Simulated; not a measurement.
# MgAs2C: how the settings move a single-point run

Aim: see which settings change the result for MgAs2C, by how much, and at what cost. The cell is built on a prototype (ordering on zincblende) and needn't be the phase found in nature.

Program: an electronic-structure code. Level of theory: reference: DFT, PBE, plane waves, PAW. These are calculated values, not measurements.

## Step 1: The starting structure

The structure is trigonal, space group R3m (No. 160). The conventional cell has a = 3.078 Å, b = 3.078 Å, c = 26.210 Å, α = 90.00°, β = 90.00°, γ = 120.00°. Around Mg (site symmetry 3m) lie 1 As at 2.90 Å and 6 Mg at 3.08 Å. C (site symmetry 3m) is surrounded by 4 As at 1.99 to 2.00 Å. As (site symmetry 3m) has 1 C at 1.99 Å as nearest neighbours. As (site symmetry 3m) is surrounded by 3 C at 2.00 Å.

Coordinates:

```cif
data_structure
_symmetry_space_group_name_H-M 'R3m:H'
_symmetry_Int_Tables_number 160
_cell_length_a 3.0781
_cell_length_b 3.0781
_cell_length_c 26.2098
_cell_angle_alpha 90.000
_cell_angle_beta 90.000
_cell_angle_gamma 120.000
_cell_volume 215.06
loop_
_atom_site_label
_atom_site_type_symbol
_atom_site_symmetry_multiplicity
_atom_site_Wyckoff_symbol
_atom_site_fract_x
_atom_site_fract_y
_atom_site_fract_z
_atom_site_occupancy
Mg1 Mg 3 a 0.00000 0.00000 0.02636 1
C1 C 3 a 0.33333 0.66667 0.17201 1
As1 As 3 a 0.33333 0.66667 0.24780 1
As2 As 3 a 0.00000 0.00000 0.13716 1
```

## Step 2: Baseline

File input.yaml:

```yaml
crystal:
  lattice:
    - [1.5390595468, 0.8885764436, 8.7365915422]
    - [-1.5390595468, 0.8885764436, 8.7365915422]
    - [0.0, -1.7771528874, 8.7365915421]
  atoms:
    - { symbol: Mg, position: [0.973640022, -0.026359978, -0.026359978] }
    - { symbol: C, position: [0.4946589902, 0.4946589902, 0.4946589902] }
    - { symbol: As, position: [0.4188659005, 0.4188659005, 0.4188659005] }
    - { symbol: As, position: [0.8628350872, 0.8628350872, 0.8628350872] }
kpoints:
  mp_grid: { grid: [6, 6, 6] }
hamiltonian:
  xc: pbe
scf:
  occupations: { method: fermi_dirac, width: 0.02 }
  n_extra_bands: 5
output:
  forces: true
  stress: true
  eigenvalues: true
```

Started as:

```sh
$ dft run input.yaml --threads 4 --pin off --max-ram 3686MiB --backend cpu --events-out ev --progress --plain --runs-dir out
```

The log of the run, shortened:

```text
Warning: RAYON_NUM_THREADS=4 ignored (pool sized by the plan → 4); use --threads N
[...]
scf.n_extra_bands = 5 over 22 filled bands (N_el = 44.0): the run solves 27 bands
[...]
Pseudopotentials: kind: paw
Pseudopotential: Mg, paw, valence charge 10, recommended cutoff 420 eV (normal), Mg.paw
Pseudopotential: C, paw, valence charge 4, recommended cutoff 420 eV (normal), C.paw
Pseudopotential: As, paw, valence charge 15, recommended cutoff 420 eV (normal), As.paw
Functional definition: PBE
[...]
Crystal: 4 atoms, lattice volume = 71.688 Å³
Basis set: ecut = 420 eV, 1397 PW (Γ), FFT grids on a1−a3, a2−a3, a3, exchange–correlation on 48×48×120 points (8 copies of the dense FFT grid, shifted against one another)
Bands: 27, of which v1, the nominal top of the filled ones, is band 22 counted from 1 (21 counted from 0)
Symmetry: 6 space group operations
Space group: R3m (ITA 160), of the structure as read, at distance tolerance 4.2e-5 Å
k-points: 32 of 216 (time reversal used)
[...]
SCF iter   1: F=—  HF=-11885.051248 eV  |F-HF|=—  |Δ(HF+E_count)|=         —  Δρ=5.68e-3  dr2=1.89e-1  ethr=1.77e-3  ⟨swp⟩=6.2  Hψ=3581  notcnv=0
[...]
SCF iter   9: F=-11885.024082 eV  HF=-11885.024082 eV  |F-HF|=7.45e-8  |Δ(HF+E_count)|=   4.54e-9  Δρ=4.15e-6  dr2=6.11e-8  ethr=2.27e-10  ⟨swp⟩=8.3  Hψ=3604  notcnv=0
[...]
SCF converged after 9 iterations
Free energy (F): -11885.024082 eV
[...]
E sigma→0 (E₀):  -11885.021665 eV
Entropy (-TS):   -0.004834 eV (-1.208 meV/atom)
Fermi energy:    9.267682 eV
[...]
--- Forces (eV/Å), atoms counted from 1 ---
  atom   1  Mg    -0.00000000    -0.00000000     0.06570608
  atom   2  C     -0.00000000     0.00000000    -0.11487618
  atom   3  As     0.00000000     0.00000000    -0.23415612
  atom   4  As     0.00000000    -0.00000000     0.28324168
[...]
--- Stress (GPa, compression-positive) ---
        2.042098      -0.000000      -0.000000
       -0.000000       2.042098       0.000000
       -0.000000       0.000000       0.676387
  P = ⅓ Tr σ = 1.5869 GPa (15.869 kbar)
--- Band table (eV; the first three rows and the last of 32) ---
  k-point 0: bands = ["-66.5535", "-33.3407", "-33.2729", "-33.2729", "-27.4795", "-27.4795", "-27.3673", "-27.3673", "-27.3550", "-26.5792", "-26.5684", "-26.5684", "-26.5517", "-26.5517", "-8.0104", "-3.7593", "0.8944", "5.1765", "5.5326", "7.1683", "7.1683", "11.7353", "12.6249", [...]
[...]
```

Wall time 1.4 s (4 threads of Arm Neoverse V2, shared host); peak memory 0.35 GiB.

## Step 3: Changing settings: xc pbesol

input.yaml, as its differences from that of step 2:

```diff
@@ -13,3 +13,3 @@
 hamiltonian:
-  xc: pbe
+  xc: pbesol
 scf:
```

Started as:

```sh
$ dft run input.yaml --threads 4 --pin off --max-ram 3686MiB --backend cpu --events-out ev --progress --plain --runs-dir out
```

The log of the run, shortened:

```text
Warning: RAYON_NUM_THREADS=4 ignored (pool sized by the plan → 4); use --threads N
[...]
scf.n_extra_bands = 5 over 22 filled bands (N_el = 44.0): the run solves 27 bands
[...]
[... 4 set-up lines as earlier in the session ...]
Functional definition: PBEsol
[...]
Crystal: 4 atoms, lattice volume = 71.688 Å³
Basis set: ecut = 420 eV, 1397 PW (Γ), FFT grids on a1−a3, a2−a3, a3, exchange–correlation on 48×48×120 points (8 copies of the dense FFT grid, shifted against one another)
Bands: 27, of which v1, the nominal top of the filled ones, is band 22 counted from 1 (21 counted from 0)
[... 1 set-up line as earlier in the session ...]
[...]
SCF iter   1: F=—  HF=-11782.932225 eV  |F-HF|=—  |Δ(HF+E_count)|=         —  Δρ=8.77e-3  dr2=2.59e-1  ethr=1.77e-3  ⟨swp⟩=6.2  Hψ=3590  notcnv=0
[...]
SCF iter   8: F=-11782.890074 eV  HF=-11782.890074 eV  |F-HF|=2.77e-8  |Δ(HF+E_count)|=   8.13e-8  Δρ=4.48e-6  dr2=3.20e-8  ethr=2.27e-10  ⟨swp⟩=6.9  Hψ=4054  notcnv=0
[...]
SCF converged after 8 iterations
Free energy (F): -11782.890074 eV
[...]
E sigma→0 (E₀):  -11782.887756 eV
Entropy (-TS):   -0.004636 eV (-1.159 meV/atom)
Fermi energy:    9.156746 eV
[...]
--- Forces (eV/Å), atoms counted from 1 ---
  atom   1  Mg    -0.00000000    -0.00000000     0.06167746
  atom   2  C     -0.00000000     0.00000000    -0.12402598
  atom   3  As     0.00000000     0.00000000    -0.06288628
  atom   4  As     0.00000000    -0.00000000     0.12505835
[...]
--- Stress (GPa, compression-positive) ---
       -0.855749      -0.000000      -0.000000
       -0.000000      -0.855749       0.000000
       -0.000000       0.000000      -2.112321
  P = ⅓ Tr σ = -1.2746 GPa (-12.746 kbar)
--- Band table (eV; the first three rows and the last of 32) ---
[... band rows left out ...]
[...]
```

Run time: 1.3 s. Hardware: 4 threads of Arm Neoverse V2, shared host; peak memory 0.35 GiB.

A change of functional puts the total energy on another scale; the pressure goes from 1.6 to -1.3 GPa and the largest force goes from 0.28 to 0.13 eV/Å. At this fixed cell a lower pressure means that this functional prefers a smaller volume than the reference.

## Step 4: Variant: ecutwfc 750

input.yaml, as its differences from that of step 2:

```diff
@@ -21 +21,3 @@
   eigenvalues: true
+basis:
+  ecutwfc: 750
```

Started as:

```sh
$ dft run input.yaml --threads 4 --pin off --max-ram 3686MiB --backend cpu --events-out ev --progress --plain --runs-dir out
```

The log of the run, shortened:

```text
Warning: RAYON_NUM_THREADS=4 ignored (pool sized by the plan → 4); use --threads N
[...]
scf.n_extra_bands = 5 over 22 filled bands (N_el = 44.0): the run solves 27 bands
[...]
[... 5 set-up lines as earlier in the session ...]
[...]
Crystal: 4 atoms, lattice volume = 71.688 Å³
Basis set: ecut = 750 eV, 3297 PW (Γ), FFT grids on a1−a3, a2−a3, a3, exchange–correlation on 60×60×160 points (8 copies of the dense FFT grid, shifted against one another)
Bands: 27, of which v1, the nominal top of the filled ones, is band 22 counted from 1 (21 counted from 0)
[... 1 set-up line as earlier in the session ...]
[...]
SCF iter   1: F=—  HF=-11885.056271 eV  |F-HF|=—  |Δ(HF+E_count)|=         —  Δρ=5.66e-3  dr2=1.89e-1  ethr=1.77e-3  ⟨swp⟩=6.2  Hψ=3595  notcnv=0
[...]
SCF iter   9: F=-11885.029154 eV  HF=-11885.029154 eV  |F-HF|=6.14e-8  |Δ(HF+E_count)|=  5.11e-10  Δρ=3.80e-6  dr2=5.02e-8  ethr=2.27e-10  ⟨swp⟩=8.1  Hψ=3633  notcnv=0
[...]
SCF converged after 9 iterations
Free energy (F): -11885.029154 eV
[...]
E sigma→0 (E₀):  -11885.026737 eV
Entropy (-TS):   -0.004833 eV (-1.208 meV/atom)
Fermi energy:    9.267365 eV
[...]
--- Forces (eV/Å), atoms counted from 1 ---
  atom   1  Mg    -0.00000000    -0.00000000     0.06569091
  atom   2  C     -0.00000000     0.00000000    -0.11480589
  atom   3  As     0.00000000     0.00000000    -0.23335366
  atom   4  As     0.00000000    -0.00000000     0.28238800
[...]
--- Stress (GPa, compression-positive) ---
        2.034596      -0.000000      -0.000000
       -0.000000       2.034596       0.000000
       -0.000000       0.000000       0.668876
  P = ⅓ Tr σ = 1.5794 GPa (15.794 kbar)
--- Band table (eV; the first three rows and the last of 32) ---
[... band rows left out ...]
[...]
```

It took 2.7 s on 4 threads of Arm Neoverse V2, shared host; peak memory 0.47 GiB.

Changing the cutoff moves the energy by -1.3 meV/atom. More plane waves (750 against 420 eV) lower the energy, so the reference carries about that much basis error. Cost: 2.7 s against 1.4 s.

## Step 5: Changed: symmetry.detect false

input.yaml, as its differences from that of step 2:

```diff
@@ -10,2 +10,3 @@
     - { symbol: As, position: [0.8628350872, 0.8628350872, 0.8628350872] }
+  symmetry: { detect: false }
 kpoints:
```

Started as:

```sh
$ dft run input.yaml --threads 4 --pin off --max-ram 3686MiB --backend cpu --events-out ev --progress --plain --runs-dir out
```

The log of the run, shortened:

```text
Warning: RAYON_NUM_THREADS=4 ignored (pool sized by the plan → 4); use --threads N
[...]
scf.n_extra_bands = 5 over 22 filled bands (N_el = 44.0): the run solves 27 bands
[...]
[... 5 set-up lines as earlier in the session ...]
[...]
Crystal: 4 atoms, lattice volume = 71.688 Å³
Basis set: ecut = 420 eV, 1397 PW (Γ), FFT grids on a1−a3, a2−a3, a3, exchange–correlation on 48×48×120 points (8 copies of the dense FFT grid, shifted against one another)
Bands: 27, of which v1, the nominal top of the filled ones, is band 22 counted from 1 (21 counted from 0)
Symmetry: 1 space group operations
k-points: 112 of 216 (time reversal used)
[...]
SCF iter   1: F=—  HF=-11885.051251 eV  |F-HF|=—  |Δ(HF+E_count)|=         —  Δρ=5.68e-3  dr2=1.89e-1  ethr=1.77e-3  ⟨swp⟩=6.1  Hψ=12393  notcnv=0
[...]
SCF iter   9: F=-11885.024082 eV  HF=-11885.024082 eV  |F-HF|=7.32e-8  |Δ(HF+E_count)|=   8.15e-9  Δρ=4.04e-6  dr2=5.81e-8  ethr=2.27e-10  ⟨swp⟩=7.9  Hψ=12500  notcnv=0
[...]
SCF converged after 9 iterations
Free energy (F): -11885.024082 eV
[...]
E sigma→0 (E₀):  -11885.021665 eV
Entropy (-TS):   -0.004834 eV (-1.208 meV/atom)
Fermi energy:    9.267682 eV
[...]
--- Forces (eV/Å), atoms counted from 1 ---
  atom   1  Mg     0.00000002     0.00000004     0.06570420
  atom   2  C      0.00000002    -0.00000002    -0.11487750
  atom   3  As     0.00000000     0.00000001    -0.23415647
  atom   4  As    -0.00000001     0.00000000     0.28324582
[...]
--- Stress (GPa, compression-positive) ---
        2.042095       0.000000       0.000000
        0.000000       2.042095       0.000000
        0.000000       0.000000       0.676391
  P = ⅓ Tr σ = 1.5869 GPa (15.869 kbar)
--- Band table (eV; the first three rows and the last of 112) ---
[... band rows left out ...]
[...]
```

It took 3.9 s on 4 threads of Arm Neoverse V2, shared host; peak memory 0.44 GiB.

Energy and cycle count are those of the reference, so the change (use of symmetry) left the result and the number of cycles as they were. Cost: 3.9 s against 1.4 s.

## Step 6: Changed: occupations.width 0.001

input.yaml, as its differences from that of step 2:

```diff
@@ -15,3 +15,3 @@
 scf:
-  occupations: { method: fermi_dirac, width: 0.02 }
+  occupations: { method: fermi_dirac, width: 0.001 }
   n_extra_bands: 5
```

Started as:

```sh
$ dft run input.yaml --threads 4 --pin off --max-ram 3686MiB --backend cpu --events-out ev --progress --plain --runs-dir out
```

The log of the run, shortened:

```text
Warning: RAYON_NUM_THREADS=4 ignored (pool sized by the plan → 4); use --threads N
[...]
scf.n_extra_bands = 5 over 22 filled bands (N_el = 44.0): the run solves 27 bands
[...]
[... 5 set-up lines as earlier in the session ...]
[...]
Crystal: 4 atoms, lattice volume = 71.688 Å³
Basis set: ecut = 420 eV, 1397 PW (Γ), FFT grids on a1−a3, a2−a3, a3, exchange–correlation on 48×48×120 points (8 copies of the dense FFT grid, shifted against one another)
Bands: 27, of which v1, the nominal top of the filled ones, is band 22 counted from 1 (21 counted from 0)
[... 1 set-up line as earlier in the session ...]
[...]
SCF iter   1: F=—  HF=-11885.048311 eV  |F-HF|=—  |Δ(HF+E_count)|=         —  Δρ=5.75e-3  dr2=1.95e-1  ethr=1.77e-3  ⟨swp⟩=6.2  Hψ=3585  notcnv=0
[...]
SCF iter  12: F=-11885.021133 eV  HF=-11885.021133 eV  |F-HF|=4.34e-9  |Δ(HF+E_count)|=   2.35e-9  Δρ=1.14e-6  dr2=5.33e-9  ethr=2.27e-10  ⟨swp⟩=3.0  Hψ=1991  notcnv=0
[...]
SCF converged after 12 iterations
Free energy (F): -11885.021133 eV
[...]
E sigma→0 (E₀):  -11885.021086 eV
Entropy (-TS):   -0.000093 eV (-0.023 meV/atom)
Fermi energy:    9.259563 eV
[...]
--- Forces (eV/Å), atoms counted from 1 ---
  atom   1  Mg     0.00000000    -0.00000000     0.06742617
  atom   2  C     -0.00000000     0.00000000    -0.11829410
  atom   3  As     0.00000000     0.00000000    -0.23163920
  atom   4  As     0.00000000    -0.00000000     0.28243943
[...]
--- Stress (GPa, compression-positive) ---
        2.058383      -0.000000      -0.000000
       -0.000000       2.058383       0.000000
       -0.000000       0.000000       0.596664
  P = ⅓ Tr σ = 1.5711 GPa (15.711 kbar)
--- Band table (eV; the first three rows and the last of 32) ---
[... band rows left out ...]
[...]
```

Wall time 1.6 s (4 threads of Arm Neoverse V2, shared host); peak memory 0.34 GiB.

Changing the smearing hardly moves the energy: +0.1 meV/atom. Cost: 12 SCF cycles against 9.

## Step 7: Variant: preconditioner none

input.yaml, as its differences from that of step 2:

```diff
@@ -17,2 +17,3 @@
   n_extra_bands: 5
+  mixing: { preconditioner: none }
 output:
```

Started as:

```sh
$ dft run input.yaml --threads 4 --pin off --max-ram 3686MiB --backend cpu --events-out ev --progress --plain --runs-dir out
```

The log of the run, shortened:

```text
Warning: RAYON_NUM_THREADS=4 ignored (pool sized by the plan → 4); use --threads N
[...]
scf.n_extra_bands = 5 over 22 filled bands (N_el = 44.0): the run solves 27 bands
[...]
[... 5 set-up lines as earlier in the session ...]
[...]
Crystal: 4 atoms, lattice volume = 71.688 Å³
Basis set: ecut = 420 eV, 1397 PW (Γ), FFT grids on a1−a3, a2−a3, a3, exchange–correlation on 48×48×120 points (8 copies of the dense FFT grid, shifted against one another)
Bands: 27, of which v1, the nominal top of the filled ones, is band 22 counted from 1 (21 counted from 0)
[... 1 set-up line as earlier in the session ...]
[...]
SCF iter   1: F=—  HF=-11885.051248 eV  |F-HF|=—  |Δ(HF+E_count)|=         —  Δρ=5.68e-3  dr2=1.89e-1  ethr=1.77e-3  ⟨swp⟩=6.2  Hψ=3581  notcnv=0
[...]
SCF iter  10: F=-11885.024082 eV  HF=-11885.024082 eV  |F-HF|=7.34e-9  |Δ(HF+E_count)|=   7.84e-9  Δρ=3.40e-6  dr2=1.02e-8  ethr=2.27e-10  ⟨swp⟩=7.6  Hψ=3588  notcnv=0
[...]
SCF converged after 10 iterations
Free energy (F): -11885.024082 eV
[...]
E sigma→0 (E₀):  -11885.021665 eV
Entropy (-TS):   -0.004833 eV (-1.208 meV/atom)
Fermi energy:    9.267653 eV
[...]
--- Forces (eV/Å), atoms counted from 1 ---
  atom   1  Mg    -0.00000000    -0.00000000     0.06571177
  atom   2  C     -0.00000000     0.00000000    -0.11494856
  atom   3  As     0.00000000     0.00000000    -0.23419201
  atom   4  As     0.00000000    -0.00000000     0.28337588
[...]
--- Stress (GPa, compression-positive) ---
        2.041948      -0.000000      -0.000000
       -0.000000       2.041948       0.000000
       -0.000000       0.000000       0.676655
  P = ⅓ Tr σ = 1.5869 GPa (15.869 kbar)
--- Band table (eV; the first three rows and the last of 32) ---
[... band rows left out ...]
[...]
```

It took 1.4 s on 4 threads of Arm Neoverse V2, shared host; peak memory 0.34 GiB.

With the changed mixing the energy agrees within 0.5 meV/atom. Cost: 10 SCF cycles against 9.

## Step 8: Changed: occupations.method tetrahedron, width left out

input.yaml, as its differences from that of step 2:

```diff
@@ -15,3 +15,3 @@
 scf:
-  occupations: { method: fermi_dirac, width: 0.02 }
+  occupations: { method: tetrahedron }
   n_extra_bands: 5
```

Started as:

```sh
$ dft run input.yaml --threads 4 --pin off --max-ram 3686MiB --backend cpu --events-out ev --progress --plain --runs-dir out
```

The log of the run, shortened:

```text
Warning: output.forces, output.stress, relax.cell or npt_langevin: where a Kohn–Sham band that disperses or a degenerate level is filled in part under the method tetrahedron, the forces or the stress that this run publishes need not agree with its energy (scf.occupations.method in the [...]
Warning: RAYON_NUM_THREADS=4 ignored (pool sized by the plan → 4); use --threads N
[...]
scf.n_extra_bands = 5 over 22 filled bands (N_el = 44.0): the run solves 27 bands
[...]
[... 5 set-up lines as earlier in the session ...]
[...]
Crystal: 4 atoms, lattice volume = 71.688 Å³
Basis set: ecut = 420 eV, 1397 PW (Γ), FFT grids on a1−a3, a2−a3, a3, exchange–correlation on 48×48×120 points (8 copies of the dense FFT grid, shifted against one another)
[...]
SCF iter   9: F=-11885.036621 eV  HF=-11885.036621 eV  |F-HF|=8.06e-9  |Δ(HF+E_count)|=   3.80e-7  Δρ=2.68e-6  dr2=1.02e-8  ethr=2.27e-10  ⟨swp⟩=4.0  Hψ=2965  notcnv=0
[...]
SCF converged after 9 iterations
Stability not checked: this state was not tested for a lower state beside it, because cold or Methfessel-Paxton smearing, or corrected tetrahedra, fill the levels in a way that the test cannot read (fill_not_monotonic; see scf.lower_state_search)
Free energy (F): -11885.036621 eV
[...]
E sigma→0 (E₀):  -11885.036621 eV
Fermi energy:    9.539858 eV
[...]
--- Forces (eV/Å), atoms counted from 1 ---
  atom   1  Mg    -0.00000000    -0.00000000     0.06535546
  atom   2  C     -0.00000000     0.00000000    -0.10039073
  atom   3  As     0.00000000     0.00000000    -0.23504495
  atom   4  As     0.00000000    -0.00000000     0.27005641
[...]
--- Stress (GPa, compression-positive) ---
        1.795805      -0.000000      -0.000000
       -0.000000       1.795805       0.000000
       -0.000000       0.000000       1.196345
  P = ⅓ Tr σ = 1.5960 GPa (15.960 kbar)
--- Band table (eV; the first three rows and the last of 32) ---
[... band rows left out ...]
[...]
```

Run time: 1.4 s. Hardware: 4 threads of Arm Neoverse V2, shared host; peak memory 0.34 GiB.

Changing the smearing moves the energy by -3.7 meV/atom (σ→0 values).

## Step 9: All runs together

```csv
run,ending,energy change,pressure (GPa),gap (eV),force (eV/Å),cycles,time
reference,converged,0,1.6,0.00,0.28,9,1.4 s
1: xc pbesol,converged,not comparable,-1.3,0.00,0.13,8,1.3 s
2: ecutwfc 750,converged,-1.3 meV/atom,1.6,0.00,0.28,9,2.7 s
3: symmetry.detect false,converged,0.0 meV/atom,1.6,0.00,0.28,9,3.9 s
4: occupations.width 0.001,converged,+0.1 meV/atom (σ→0),1.6,0.00,0.28,12,1.6 s
5: preconditioner none,converged,0.0 meV/atom,1.6,0.00,0.28,10,1.4 s
"6: occupations.method tetrahedron, width left out",converged,-3.7 meV/atom (σ→0),1.6,0.00,0.27,9,1.4 s
```

Residual by cycle in the longest SCF loop of each run; runs are numbered as in the table. The quantity is the density residual dr2, in eV.

```csv
cycle,reference,run 1,run 2,run 3,run 4,run 5,run 6
1,0.189,0.259,0.189,0.189,0.195,0.189,0.165
2,0.0233,0.0224,0.0234,0.0233,0.0453,1.09,0.0763
3,0.00696,0.00326,0.00696,0.00695,0.0028,0.00312,0.00933
4,1.0e-3,7.5e-4,0.00103,1.0e-3,0.00324,7.2e-4,0.0018
5,9.6e-5,4.9e-5,9.7e-5,9.6e-5,5.5e-4,0.00337,2.3e-4
6,1.9e-5,5.1e-6,2.0e-5,1.9e-5,5.0e-4,1.0e-4,1.3e-5
7,1.2e-6,8.0e-7,1.3e-6,1.3e-6,8.7e-7,8.7e-5,7.3e-7
8,2.5e-7,3.2e-8,2.2e-7,2.4e-7,1.4e-6,2.2e-6,1.2e-7
9,6.1e-8,-,5.0e-8,5.8e-8,2.2e-7,3.1e-7,1.0e-8
10,-,-,-,-,1.3e-6,1.0e-8,-
11,-,-,-,-,1.2e-7,-,-
12,-,-,-,-,5.3e-9,-,-
```

**Reading.** The pressure spans -1.3 to 1.6 GPa over the reference and the converged variants. Of the variants the dearest is «symmetry.detect false» (3.9 s), the cheapest «xc pbesol» (1.3 s), on a shared host.
